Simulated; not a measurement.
## C2H8OSSi, SMILES CS[SiH](C)O: a geometry optimisation, step by step

Program: the Python package of the program (0.2.0).

The script reads `c2h8ossi.xyz`:
```text
13

C    -1.05300   -0.95030    1.73480
S    -1.46880    0.42100    0.55570
Si    0.41800    0.88600   -0.29930
C     1.02740   -0.47520   -1.41330
O     0.23730    2.32640   -1.07710
H    -0.39390   -0.55360    2.48480
H    -0.66280   -1.77350    1.20820
H    -1.98790   -1.19130    2.21450
H     1.42450    1.07120    0.86100
H     1.91990   -0.27160   -1.85820
H     1.04450   -1.43160   -0.84770
H     0.24110   -0.62920   -2.19290
H    -0.72590    2.53680   -1.35570
```

Notebook, run cell by cell (the value of a cell's last expression is shown):

In [1]:
```python
import dft as az
import numpy as np
```

In [2]:
```python
mol = az.Crystal.molecule_from_extxyz("c2h8ossi.xyz")
```

In [3]:
```python
setup = mol.calculation()
setup = setup.basis(gaussian="cc-pVDZ").functional("r2scan")
symbols = [site.symbol for site in mol.cartesian_sites]
start = np.array([site.position_ang for site in mol.cartesian_sites], dtype=float)
def progress(event):
    if event["event"] == "relax_step":
        row = event["data"]
        print(f"step {row['step']:3d}  E = {row['lagrangian_ev']:.6f} eV  max force {row['allowed_force_max_ev_ang']:.4f} eV/A")
```

In [4]:
```python
r = setup.relax(force_tolerance=0.005).session().plan().execute(on_event=progress).report
end = np.array(r["positions_ang"])
```
```text
step   1  E = -22962.519444 eV  max force 3.8440 eV/A
step   2  E = -22962.856712 eV  max force 1.1320 eV/A
step   3  E = -22962.893369 eV  max force 0.2980 eV/A
step   4  E = -22962.902928 eV  max force 0.1215 eV/A
step   5  E = -22962.904697 eV  max force 0.0502 eV/A
step   6  E = -22962.906968 eV  max force 0.1471 eV/A
step   7  E = -22962.910722 eV  max force 0.3578 eV/A
step   8  E = -22962.916166 eV  max force 0.4868 eV/A
step   9  E = -22962.925989 eV  max force 0.0290 eV/A
step  10  E = -22962.925147 eV  max force 0.4617 eV/A
step  11  E = -22962.928579 eV  max force 0.0289 eV/A
step  12  E = -22962.930699 eV  max force 0.1321 eV/A
step  13  E = -22962.931947 eV  max force 0.0924 eV/A
step  14  E = -22962.933670 eV  max force 0.0793 eV/A
step  15  E = -22962.934838 eV  max force 0.0956 eV/A
step  16  E = -22962.935749 eV  max force 0.0840 eV/A
step  17  E = -22962.936768 eV  max force 0.0809 eV/A
step  18  E = -22962.937125 eV  max force 0.0806 eV/A
step  19  E = -22962.937424 eV  max force 0.0400 eV/A
step  20  E = -22962.937528 eV  max force 0.0186 eV/A
step  21  E = -22962.937556 eV  max force 0.0101 eV/A
step  22  E = -22962.937564 eV  max force 0.0060 eV/A
step  23  E = -22962.937566 eV  max force 0.0047 eV/A
```

In [5]:
```python
for key in ("converged", "free_energy_ev", "reference_energy_ev", "n_frozen", "n_occupied", "n_virtual"):
    print(f"{key:22s} {r[key]}")
```
```text
converged              True
free_energy_ev         -22962.937576441822
reference_energy_ev    -22962.937576441822
n_frozen               0
n_occupied             [29, 29]
n_virtual              [89, 89]
```

In [6]:
```python
print("final positions (A) and the move of each atom")
for symbol, xyz, old in zip(symbols, end, start):
    print(f"{symbol:2s} {xyz[0]:10.5f} {xyz[1]:10.5f} {xyz[2]:10.5f}   {np.linalg.norm(xyz - old):7.4f}")
```
```text
final positions (A) and the move of each atom
C    -1.09157   -1.02155    1.51775    0.2317
S    -1.31472    0.72808    1.00478    0.5654
Si    0.47141    1.06387   -0.17320    0.2245
C     0.94039   -0.48844   -1.11881    0.3074
O     0.14044    2.38473   -1.16943    0.1460
H    -0.17220   -1.15266    2.10696    0.7421
H    -1.08429   -1.69609    0.65015    0.7036
H    -1.95297   -1.26746    2.15381    0.1035
H     1.62566    1.52719    0.65517    0.5392
H     1.77527   -0.25543   -1.80068    0.1565
H     1.27711   -1.28856   -0.43959    0.4910
H     0.09956   -0.87388   -1.71791    0.5527
H    -0.69369    2.30529   -1.65420    0.3791
```

Total energies depend on the basis set; only differences at equal settings carry meaning. The end point is the stationary point reached from this start; no frequency run checks that it is a minimum, and the basis set is modest. Finished in 2.8 min on 1 thread of Intel(R) Xeon(R) Platinum 8375C CPU @ 2.90GHz (Ice Lake), on a shared host, peak memory 0.27 GiB.

(Lines on the test bed's own set-up are left out of the output.)
